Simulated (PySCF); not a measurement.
# C2H7AlBBr (SMILES [CH3][AlH][CH2]BBr): levels of theory compared

We compute a comparison of 6 runs (HF/STO-3G, B3LYP/3-21G, TPSS/3-21G, B3LYP/6-31G*, PBE0/def2-SVP, TPSSh/6-311G**) of C2H7AlBBr. The job is set up through a Python script.

The calculation is run with PySCF 2.14.0.

## 1. The structure to begin with

The species is C2H7AlBBr (12 atoms), meant as a singlet with charge 0. SMILES: `[CH3][AlH][CH2]BBr`. The shape comes from GFN2-xTB, which is rough for such elements, and wasn't checked as a minimum. This is one conformer, not always the lowest.

Bond lengths: C1–Al2 1.979 Å, Al2–C3 2.099 Å, C3–B4 1.499 Å, Al2–Br5 2.605 Å, B4–Br5 1.957 Å, C1–H6 1.095 Å, C1–H7 1.098 Å, C1–H8 1.097 Å, Al2–H9 1.544 Å, C3–H10 1.104 Å, C3–H11 1.088 Å, B4–H12 1.168 Å. Some angles: C1–Al2–C3 120.5°, C1–Al2–Br5 103.7°, C3–Al2–Br5 74.9°, Al2–C3–B4 88.4°, C3–B4–Br5 112.7°, Al2–Br5–B4 66.1°, C1–Al2–H9 124.4°, C3–Al2–H9 114.3°, Br5–Al2–H9 98.5°, Al2–C1–H6 110.9°.

## 2. Energy and gradient at HF/STO-3G (run 1)

File start.xyz:

```xyz
12
C2H7AlBBr
C     -2.007040    -0.117210     0.642350
Al    -0.059590     0.224860     0.730980
C      1.267030    -0.841860    -0.497800
B      1.799110     0.469970    -0.991640
Br     0.385790     1.786850    -1.305770
H     -2.361950    -0.595360     1.561560
H     -2.319060    -0.765870    -0.186460
H     -2.590480     0.805870     0.540530
H      0.628000     1.072120     1.823810
H      0.403620    -1.261300    -1.042910
H      1.957680    -1.647240    -0.258490
H      2.896880     0.869190    -1.016160
```

File run.py:

```python
from pyscf import gto, scf

mol = gto.M(
    atom='start.xyz',
    verbose=4,
    spin=0,
    max_memory=1860,
    basis='sto-3g',
    charge=0,
)

mf = scf.RHF(mol)
mf.conv_tol = 1e-10
mf.kernel()
if not mf.converged:
    mf = mf.newton().run(mf.mo_coeff, mf.mo_occ)

e_tot = mf.e_tot
print(f'total energy: {e_tot:.8f} hartree')
grad = mf.nuc_grad_method().kernel()
mf.analyze()
```

Started as:

```sh
OMP_NUM_THREADS=1 python run.py
```

The log of the run:

```text
PySCF version 2.14.0

[... 68 lines left out ...]
converged SCF energy = -2887.01060230624
[... 18 lines left out ...]
DFT Exchange-Correlation Energy =     -125.810611367617184
[... 8 lines left out ...]
MO #7   energy= -10.9551829538247  occ= 2
[... 6 lines left out ...]
MO #14  energy= -4.75512640053521  occ= 2
[... 6 lines left out ...]
MO #21  energy= -2.26492378400009  occ= 2
[... 6 lines left out ...]
MO #28  energy= -0.502069095064635 occ= 2
[... 6 lines left out ...]
MO #35  energy= -0.330512654405869 occ= 2
[... 6 lines left out ...]
MO #42  energy= 0.664212677765915  occ= 0
[... 6 lines left out ...]
MO #49  energy= 0.90564054462255   occ= 0
[... 64 lines left out ...]
Dipole moment(X, Y, Z, Debye):  0.03256, -0.83635,  0.28296
```

It took 3.6 s on 1 thread of Arm Neoverse V2, shared host; peak memory 0.12 GiB.

## 3. Energy and forces at B3LYP/3-21G (run 2)

File calc.py:

```python
from pyscf import gto, dft

molecule = gto.M(
    atom=[
    ('C', (-2.007040, -0.117210, 0.642350)),
    ('Al', (-0.059590, 0.224860, 0.730980)),
    ('C', (1.267030, -0.841860, -0.497800)),
    ('B', (1.799110, 0.469970, -0.991640)),
    ('Br', (0.385790, 1.786850, -1.305770)),
    ('H', (-2.361950, -0.595360, 1.561560)),
    ('H', (-2.319060, -0.765870, -0.186460)),
    ('H', (-2.590480, 0.805870, 0.540530)),
    ('H', (0.628000, 1.072120, 1.823810)),
    ('H', (0.403620, -1.261300, -1.042910)),
    ('H', (1.957680, -1.647240, -0.258490)),
    ('H', (2.896880, 0.869190, -1.016160)),
],
    verbose=4,
    basis='3-21g',
    charge=0,
    max_memory=1860,
)

ks = dft.RKS(molecule)
ks.xc = 'b3lyp'
ks.grids.level = 5
ks.conv_tol = 1e-10
ks.kernel()
if not ks.converged:
    ks = ks.newton().run(ks.mo_coeff, ks.mo_occ)

etot = ks.e_tot
print(f'total energy: {etot:.8f} hartree')
grad = ks.nuc_grad_method().kernel()
dip = ks.dip_moment()
pop, q = ks.mulliken_pop()
```

Started as:

```sh
OMP_NUM_THREADS=1 python calc.py
```

The log of the run:

```text
PySCF version 2.14.0

[... 80 lines left out ...]
converged SCF energy = -2907.64721943947
total energy: -2907.64721944 hartree
[... 12 lines left out ...]
Dipole moment(X, Y, Z, Debye): -0.51911, -1.00584, -0.42077
[... 89 lines left out ...]
charge of   11H =      0.06582
```

It took 31 s on 1 thread of Arm Neoverse V2, shared host; peak memory 0.75 GiB.

Runs 3 to 5 aren't shown in full; the table further down has their settings and results.

## 4. Energy and gradient at TPSSh/6-311G(d,p) (run 6)

File run.py:

```python
from pyscf import gto, dft

mol = gto.M(
    atom='''
C     -3.792756    -0.221495     1.213866
Al    -0.112609     0.424924     1.381352
C      2.394340    -1.590885    -0.940706
B      3.399825     0.888115    -1.873928
Br     0.729037     3.376657    -2.467548
H     -4.463439    -1.125067     2.950921
H     -4.382388    -1.447285    -0.352358
H     -4.895298     1.522874     1.021454
H      1.186748     2.026013     3.446501
H      0.762731    -2.383512    -1.970814
H      3.699479    -3.112832    -0.488475
H      5.474310     1.642531    -1.920264
''',
    charge=0,
    unit='bohr',
    max_memory=1860,
    basis='6-311g**',
    verbose=4,
)

mf = dft.RKS(mol, xc='tpssh')
mf.conv_tol = 1e-10
mf.grids.level = 5
mf.kernel()
if not mf.converged:
    mf = mf.newton().run(mf.mo_coeff, mf.mo_occ)

energy = mf.e_tot
print('E = %.10f Eh' % energy)
grad = mf.nuc_grad_method().kernel()
mf.analyze()
```

Started as:

```sh
OMP_NUM_THREADS=1 python run.py
```

The log of the run:

```text
PySCF version 2.14.0

[... 101 lines left out ...]
Two-electron Energy =                 1507.225876000119342
[... 22 lines left out ...]
MO #19  energy= -2.57611562579975  occ= 2
[... 20 lines left out ...]
MO #40  energy= 0.030266136089741  occ= 0
[... 20 lines left out ...]
MO #61  energy= 0.356813526904232  occ= 0
[... 20 lines left out ...]
MO #82  energy= 0.730056432211472  occ= 0
[... 20 lines left out ...]
MO #103 energy= 1.58016504777439   occ= 0
[... 20 lines left out ...]
MO #124 energy= 2.25654897701657   occ= 0
[... 20 lines left out ...]
MO #145 energy= 4.16237919762303   occ= 0
[... 20 lines left out ...]
MO #166 energy= 1021.49819226528   occ= 0
[... 181 lines left out ...]
Dipole moment(X, Y, Z, Debye): -0.25369, -0.91778, -0.59457
```

Run time: 3.6 min. Hardware: 1 thread of Arm Neoverse V2, shared host; peak memory 2.1 GiB.

## 5. The series

| run | level | integration grid | energy (Eh) | dipole moment (D) | HOMO energy (eV) | LUMO energy (eV) | wall time |
| --- | --- | --- | --- | --- | --- | --- | --- |
| 1 | HF/STO-3G | – | -2887.010602 | 0.88 | -8.11 | 6.73 | 3.6 s |
| 2 | B3LYP/3-21G | 5 | -2907.647219 | 1.21 | -7.34 | -1.21 | 31 s |
| 3 | TPSS/3-21G | 5 | -2907.522891 | 1.25 | -6.57 | -1.82 | 57 s |
| 4 | B3LYP/6-31G* (spherical functions) | 5 | -2921.624147 | 1.24 | -7.25 | -1.21 | 65 s |
| 5 | PBE0/def2-SVP | 5 | -2920.887334 | 1.16 | -7.66 | -1.26 | 76 s |
| 6 | TPSSh/6-311G** | 5 | -2921.841985 | 1.12 | -7.05 | -1.67 | 3.6 min |

## 6. Outcome

| quantity | value |
| --- | --- |
| run 6: total energy | -2921.84199 Eh |
| run 6: dipole moment | 1.12 D |
| run 6: HOMO energy | -7.05 eV |
| run 6: LUMO energy | -1.67 eV |
| run 6: HOMO–LUMO gap | 5.38 eV |
| run 6: largest force on an atom | 1.279 eV/Å |

**Reading.** The dipole moment (its size) runs from 0.88 D (HF/STO-3G) to 1.25 D (TPSS/3-21G). The two ends differ in method and basis. The HOMO–LUMO gap runs from 4.75 eV (TPSS/3-21G) to 14.84 eV (HF/STO-3G). Totals of different functionals can't be ranked against each other. In run 1 the basis is minimal, so the values are rough. All runs together took 7.4 min, the longest 3.6 min.
